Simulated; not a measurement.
**CH2I2 (diiodomethane) at wB97M-V/def2-SVP (core potential)**

Aim: the electronic atomisation energy of CH2I2 (diiodomethane) at wB97M-V/def2-SVP (core potential), from 4 runs. 

The results are computed with an electronic-structure code.

53 further runs of the same task are left out: 4 that didn't finish, 49 set aside as unsound or not needed.

## Step 1: The molecule

The species is CH2I2 (5 atoms), meant as a singlet with charge 0. SMILES: `ICI`. The shape is that of a PBE0-D4/def2-TZVP optimisation.

Bond lengths: I1–C2 2.122 Å, C2–I3 2.122 Å, C2–H4 1.084 Å, C2–H5 1.084 Å. Angles: I1–C2–I3 115.2°, I1–C2–H4 107.5°, I1–C2–H5 107.5°, I3–C2–H4 107.5°, I3–C2–H5 107.5°, H4–C2–H5 111.7°.

## Step 2: The energy at wB97M-V/def2-SVP (core potential)

Input file run.yaml:

```yaml
crystal:
  periodic: [false, false, false]
  atoms:
    - {symbol: I, position_ang: [-0.649400, -0.998600, 1.624400]}
    - {symbol: C, position_ang: [-0.133200, 0.090700, -0.122200]}
    - {symbol: I, position_ang: [1.923900, 0.045000, -0.642100]}
    - {symbol: H, position_ang: [-0.403500, 1.126400, 0.047700]}
    - {symbol: H, position_ang: [-0.688000, -0.337100, -0.949100]}
basis:
  gaussian: {orbitals: def2-SVP}
magnetization: {spin_polarized: false}
hamiltonian: {xc: {name: wB97M-V}}
accuracy: high
output: {orbitals: {seedname: orbitals}}
```

The run is started by

```bash
$ dft run run.yaml --threads 1 --pin off --max-ram 3480MiB --events-out events.jsonl --progress --plain --runs-dir runs
```

The program printed:

```text
Warning: RAYON_NUM_THREADS=1 ignored (pool sized by the plan → 1); use --threads N
Functional definition: wB97M-V
  name "wB97M-V"
  parameter omega = 0.3/bohr
  parameter cx = 0.15
  parameter cx01 = 1.007
  parameter cx10 = 0.259
  parameter css00 = 0.443
  parameter css04 = -1.437
  parameter css10 = -4.535
  parameter css20 = -3.390
  parameter css43 = 4.278
  parameter cos00 = 1.000
  parameter cos10 = 1.358
  parameter cos20 = 2.924
  parameter cos21 = -8.812
  parameter cos60 = -1.390
  parameter cos61 = 9.142
  parameter b = 6.0
  parameter c = 0.01
  gx(w, u) = 1 - cx + cx01*u + cx10*w
  gss(w, u) = css00 + css04*u^4 + css10*w + css20*w^2 + css43*w^4*u^3
  gos(w, u) = cos00 + cos10*w + (cos20 + cos21*u)*w^2 + (cos60 + cos61*u)*w^6
  exchange = spin_sum(e_x_unif_sr(omega)*gx(b97_w, b97_u_x)) + cx*exact_x_sr(omega) + exact_x_lr(omega)
  correlation = spin_sum(e_c_pw_mod_same_spin*gss(b97_w, b97_u_same))
      + integral(e_c_pw_mod_opposite_spin*gos(b97_w_opposite, b97_u_opposite)) + vv10(b, c)
1875 factors; integrals over basis functions are off by at most 3.3e-9 eV
337 factors; integrals over basis functions are off by at most 2.2e-9 eV
mean field evaluation 1: about -17268.0831 eV, gradient 1.0e1 eV
mean field evaluation 2: about -17268.3736 eV, gradient 2.8e0 eV
mean field evaluation 4: about -17268.3966 eV, gradient 1.1e0 eV
mean field evaluation 8: about -17268.4656 eV, gradient 2.5e-2 eV
mean field evaluation 16: about -17268.4656 eV, gradient 3.5e-5 eV
mean field -17268.46558581 eV, -634.6044052921 hartree, gradient 1.1e-8 eV, S^2 0.000000; 0 other end points of the search recorded, 0 dependent functions left out
reference -17268.46558893 eV, -634.6044054068 hartree; 29, 29 occupied and 47, 47 virtual orbitals, 1875 factors
Total energy: -17268.46558893 eV, -634.6044054068 hartree
```

Wall time 79 s (1 thread of Arm Neoverse V1, shared host); peak memory 0.54 GiB.

## Step 3: The C atom, same level

Input file run.yaml:

```yaml
crystal:
  periodic: [false, false, false]
  atoms:
    - {symbol: C, position_ang: [0.000000, 0.000000, 0.000000]}
basis:
  gaussian:
    orbitals: def2-SVP
magnetization:
  spin_polarized: true
  initial_magnetization: 2
hamiltonian:
  xc: {name: wB97M-V}
accuracy: high
```

The run is started by

```bash
$ dft run run.yaml --threads 1 --pin off --max-ram 3480MiB --events-out events.jsonl --progress --plain --runs-dir runs
```

The program printed (excerpt; [...] marks lines left out):

```text
Warning: RAYON_NUM_THREADS=1 ignored (pool sized by the plan → 1); use --threads N
[... 2 set-up lines as earlier in the session ...]
[...]
  gx(w, u) = 1 - cx + cx01*u + cx10*w
  gss(w, u) = css00 + css04*u^4 + css10*w + css20*w^2 + css43*w^4*u^3
  gos(w, u) = cos00 + cos10*w + (cos20 + cos21*u)*w^2 + (cos60 + cos61*u)*w^6
[...]
      + integral(e_c_pw_mod_opposite_spin*gos(b97_w_opposite, b97_u_opposite)) + vv10(b, c)
95 factors; integrals over basis functions are off by at most 1.9e-9 eV
55 factors; integrals over basis functions are off by at most 1.8e-9 eV
[...]
mean field -1028.57619483 eV, -37.7994779659 hartree, gradient 9.4e-8 eV, S^2 2.001813; 0 other end points of the search recorded, 0 dependent functions left out
reference -1028.57619676 eV, -37.7994780371 hartree; 4, 2 occupied and 10, 12 virtual orbitals, 95 factors
Total energy: -1028.57619676 eV, -37.7994780371 hartree
```

It took 2 s on 1 thread of Arm Neoverse V1, shared host; peak memory 0.15 GiB.

## Step 4: The H atom, same level

Input file job.yaml:

```yaml
crystal:
  periodic: [false, false, false]
  atoms:
    - {symbol: H, position_ang: [0.000000, 0.000000, 0.000000]}
basis:
  gaussian:
    orbitals: def2-SVP
magnetization:
  spin_polarized: true
  initial_magnetization: 1
hamiltonian:
  xc: {name: wB97M-V}
accuracy: high
```

Run the same way, it converges to -0.49171 Eh (log not shown).

## Step 5: The I atom at the same level

Input file in.yaml:

```yaml
crystal:
  periodic: [false, false, false]
  atoms:
    - {symbol: I, position_ang: [0.000000, 0.000000, 0.000000]}
basis:
  gaussian:
    orbitals: def2-SVP
magnetization:
  spin_polarized: true
  initial_magnetization: 1
hamiltonian:
  xc: {name: wB97M-V}
accuracy: high
```

Run the same way, it converges to -297.65513 Eh (log not shown).

## Step 6: Results

At wB97M-V/def2-SVP (core potential):

| quantity | value |
| --- | --- |
| molecule: total energy | -634.60441 Eh |
| molecule: HOMO energy | -9.35 eV |
| molecule: LUMO energy | 0.35 eV |
| molecule: HOMO–LUMO gap | 9.70 eV |
| C atom: total energy | -37.79948 Eh |
| C atom: ⟨S²⟩ | 2.002 |
| H atom: total energy | -0.49171 Eh |
| H atom: ⟨S²⟩ | 0.750 |
| I atom: total energy | -297.65513 Eh |
| I atom: ⟨S²⟩ | 0.752 |
| electronic atomisation energy | 13.912 eV |

What this shows: Taking the molecule apart into free atoms costs 13.91 eV (321 kcal/mol), before zero-point energy and without spin-orbit coupling.
